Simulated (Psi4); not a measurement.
# SF6 (sulfur hexafluoride) at r2SCAN/6-31G(d) (spherical functions)

Aim: the vertical singlet–triplet gap of SF6 (sulfur hexafluoride) at r2SCAN/6-31G* (spherical functions), from 2 runs. 

The results are computed with Psi4 1.11.

1 further run of the same task is left out (set aside as unsound or not needed). Runs told in other sessions of the task aren't counted.

## (1) The molecule

The species is SF6 (7 atoms), meant as a singlet with charge 0. SMILES: `FS(F)(F)(F)(F)F`. The shape is that of a PBE0-D4/def2-TZVP optimisation.

Bond lengths: F1–S2 1.565 Å, S2–F3 1.565 Å, S2–F4 1.565 Å, S2–F5 1.565 Å, S2–F6 1.565 Å, S2–F7 1.565 Å. Some angles: F1–S2–F3 90.0°, F1–S2–F4 90.0°, F1–S2–F5 180.0°, F1–S2–F6 90.0°, F1–S2–F7 90.0°, F3–S2–F4 180.0°, F3–S2–F5 90.0°, F3–S2–F6 90.0°, F3–S2–F7 90.0°, F4–S2–F5 90.0°.

## (2) The energy at r2SCAN/6-31G(d) (spherical functions)

calc.py

```python
import psi4

psi4.set_memory(2200000000)
psi4.set_num_threads(1)
psi4.core.set_output_file('psi4.out', False)

m = psi4.geometry("""
0 1
F     -1.06966058    -2.47249876     1.22102764
S      0.00000000     0.00000000     0.00000000
F      2.20085063     0.02367827     1.97587874
F     -2.20077504    -0.02371606    -1.97597322
F      1.06956609     2.47257435    -1.22098984
F     -1.66156059     1.62304797     1.83122020
F      1.66156059    -1.62308577    -1.83116351
units bohr
symmetry c1
""")

psi4.set_options({
    'basis': '6-31G*',
    'reference': 'rks',
    'puream': True,
    'e_convergence': 1e-09,
    'd_convergence': 1e-08,
    'scf_type': 'pk',
    'dft_radial_points': 99,
    'dft_spherical_points': 590,
})

E = psi4.energy('r2scan')
print(f'total energy {E:.8f} hartree = {E * 27.211386:.5f} eV')
```

Command:

```sh
python calc.py
```

psi4.out:

```text
[...]
  Running in c1 symmetry.
[...]
  Nuclear repulsion =  565.564094729426301
[...]
  Multiplicity = 1
[...]
  Nalpha       = 35
  Nbeta        = 35
[...]
    Number of basis functions: 102
[...]
   @RKS iter   1:  -996.65473017940064    6.30430e-01   7.61408e-03 ADIIS/DIIS
[...]
   @RKS iter   9:  -996.84658130836169   -3.63798e-12   3.97325e-09 DIIS
[...]
    Orbital Energies [Eh]
    ---------------------
    Doubly Occupied:
       1A    -88.994528     2A    -24.562093     3A    -24.562058
       4A    -24.562055     5A    -24.562048     6A    -24.561984
       7A    -24.561979     8A     -8.238709     9A     -6.186217
      10A     -6.186217    11A     -6.186217    12A     -1.367075
      13A     -1.243363    14A     -1.243358    15A     -1.243356
      16A     -1.191726    17A     -1.191723    18A     -0.772664
      19A     -0.627519    20A     -0.627515    21A     -0.627514
      22A     -0.511069    23A     -0.511066    24A     -0.511065
      25A     -0.489615    26A     -0.489613    27A     -0.425212
      28A     -0.425210    29A     -0.425209    30A     -0.419195
      31A     -0.419194    32A     -0.419190    33A     -0.378708
      34A     -0.378707    35A     -0.378706
[...]
  @RKS Final Energy:  -996.84658130836169
   => Energetics <=
    Nuclear Repulsion Energy =            565.5640947294263015
    One-Electron Energy =               -2509.1087799898505182
    Two-Electron Energy =                1035.1966465756329399
    DFT Exchange-Correlation Energy =     -88.4985426235705717
    Empirical Dispersion Energy =           0.0000000000000000
    VV10 Nonlocal Energy =                  0.0000000000000000
    Total Energy =                       -996.8465813083616922
[...]
 Multipole Moments:
 ------------------------------------------------------------------------------------
     Multipole            Electronic (a.u.)      Nuclear  (a.u.)        Total (a.u.)
 ------------------------------------------------------------------------------------
 L = 1.  Multiply by 2.5417464519 to convert [e a0] to [Debye]
 Dipole X            :          0.0000092            0.0000021            0.0000113
 Dipole Y            :         -0.0000093           -0.0000000           -0.0000093
 Dipole Z            :          0.0000007           -0.0000000            0.0000007
 Magnitude           :                                                    0.0000147
[...]
```

The script printed:

```text
total energy -996.84658131 hartree = -27125.57711 eV
```

Run time: 37 s. Hardware: 1 thread of AMD EPYC 7R43 (Zen 3), shared host; peak memory 1 GiB.

## (3) The triplet: energy and gradient at U-r2SCAN/6-31G(d) (spherical functions)

job.py

```python
import psi4

psi4.set_memory('2200 MB')
psi4.set_num_threads(1)
psi4.set_output_file('f6s.out', False)

molecule = psi4.geometry("""
0 3
F     -0.566040    -1.308390     0.646140
S      0.000000     0.000000     0.000000
F      1.164640     0.012530     1.045590
F     -1.164600    -0.012550    -1.045640
F      0.565990     1.308430    -0.646120
F     -0.879260     0.858880     0.969040
F      0.879260    -0.858900    -0.969010
units angstrom
symmetry c1
no_reorient
no_com
""")

options = {'basis': '6-31G*', 'reference': 'uks', 'puream': True, 'e_convergence': 1e-09, 'd_convergence': 1e-08, 'scf_type': 'pk', 'dft_radial_points': 99, 'dft_spherical_points': 590, 'maxiter': 100}
psi4.set_options(options)

E, wfn = psi4.gradient('R2SCAN', return_wfn=True)
print('gradient / Eh bohr^-1')
print(E.np.round(6))
print(f'energy = {wfn.energy():.10f} Eh')
```

Command:

```sh
python job.py
```

f6s.out, shortened:

```text
[...]
  Running in c1 symmetry.
[...]
  Nuclear repulsion =  565.564093798421709
[...]
  Multiplicity = 3
[...]
  Nalpha       = 36
  Nbeta        = 34
[...]
    Number of basis functions: 102
[...]
   @UKS iter   1:  -996.41864774670830    8.66513e-01   6.19917e-03 ADIIS/DIIS
[...]
   @UKS iter  29:  -996.54759443877504   -4.09273e-12   9.09794e-09 DIIS
[...]
   @S^2 Observed:                2.002783421E+00
[...]
  @UKS Final Energy:  -996.54759443877504
   => Energetics <=
    Nuclear Repulsion Energy =            565.5640937984217089
    One-Electron Energy =               -2510.3079339749251631
    Two-Electron Energy =                1036.7297657726655871
    DFT Exchange-Correlation Energy =     -88.5335200349371831
    Empirical Dispersion Energy =           0.0000000000000000
    VV10 Nonlocal Energy =                  0.0000000000000000
    Total Energy =                       -996.5475944387750360
  UHF NO Occupations:
  HONO-2 :   34  A 1.9998362
  HONO-1 :   35  A 1.0000000
[...]
 Multipole Moments:
 ------------------------------------------------------------------------------------
     Multipole            Electronic (a.u.)      Nuclear  (a.u.)        Total (a.u.)
 ------------------------------------------------------------------------------------
 L = 1.  Multiply by 2.5417464519 to convert [e a0] to [Debye]
 Dipole X            :          0.0001735           -0.0001701            0.0000035
 Dipole Y            :         -0.0000079            0.0000000           -0.0000079
 Dipole Z            :          0.0000027            0.0000000            0.0000027
 Magnitude           :                                                    0.0000090
[...]
  -Total Gradient:
     Atom            X                  Y                   Z
    ------   -----------------  -----------------  -----------------
       1        0.050216925213     0.116125415661    -0.057407361902
       2       -0.000000967277     0.000003139763    -0.000000050497
       3       -0.103443198410    -0.001017771341    -0.092822865844
       4        0.103444788434     0.001018724537     0.092822530803
       5       -0.050219725534    -0.116127057513     0.057408483830
       6        0.078131223310    -0.076149471313    -0.086027517864
       7       -0.078129101066     0.076147232240     0.086026843624
[...]
```

The script printed:

```text
gradient / Eh bohr^-1
[[ 5.02170e-02  1.16125e-01 -5.74070e-02]
 [-1.00000e-06  3.00000e-06 -0.00000e+00]
 [-1.03443e-01 -1.01800e-03 -9.28230e-02]
 [ 1.03445e-01  1.01900e-03  9.28230e-02]
 [-5.02200e-02 -1.16127e-01  5.74080e-02]
 [ 7.81310e-02 -7.61490e-02 -8.60280e-02]
 [-7.81290e-02  7.61470e-02  8.60270e-02]]
energy = -996.5475944388 Eh
```

Wall time 2.8 min (1 thread of AMD EPYC 7R43 (Zen 3), shared host); peak memory 1 GiB.

## (4) Summary of results

At r2SCAN/6-31G* (spherical functions):

| quantity | value |
| --- | --- |
| singlet: total energy | -996.84658 Eh |
| singlet: dipole moment | 0.00 D |
| singlet: HOMO energy | -10.31 eV |
| singlet: LUMO energy | -1.86 eV |
| singlet: HOMO–LUMO gap | 8.45 eV |
| triplet: total energy | -996.54759 Eh |
| triplet: dipole moment | 0.00 D |
| triplet: HOMO energy (highest over α and β) | -2.02 eV |
| triplet: ⟨S²⟩ | 2.003 |
| triplet: largest force on an atom | 7.147 eV/Å |
| vertical energy of the triplet above the singlet | 8.136 eV |

What this shows: At this shape the triplet lies 8.14 eV (188 kcal/mol) above the singlet.
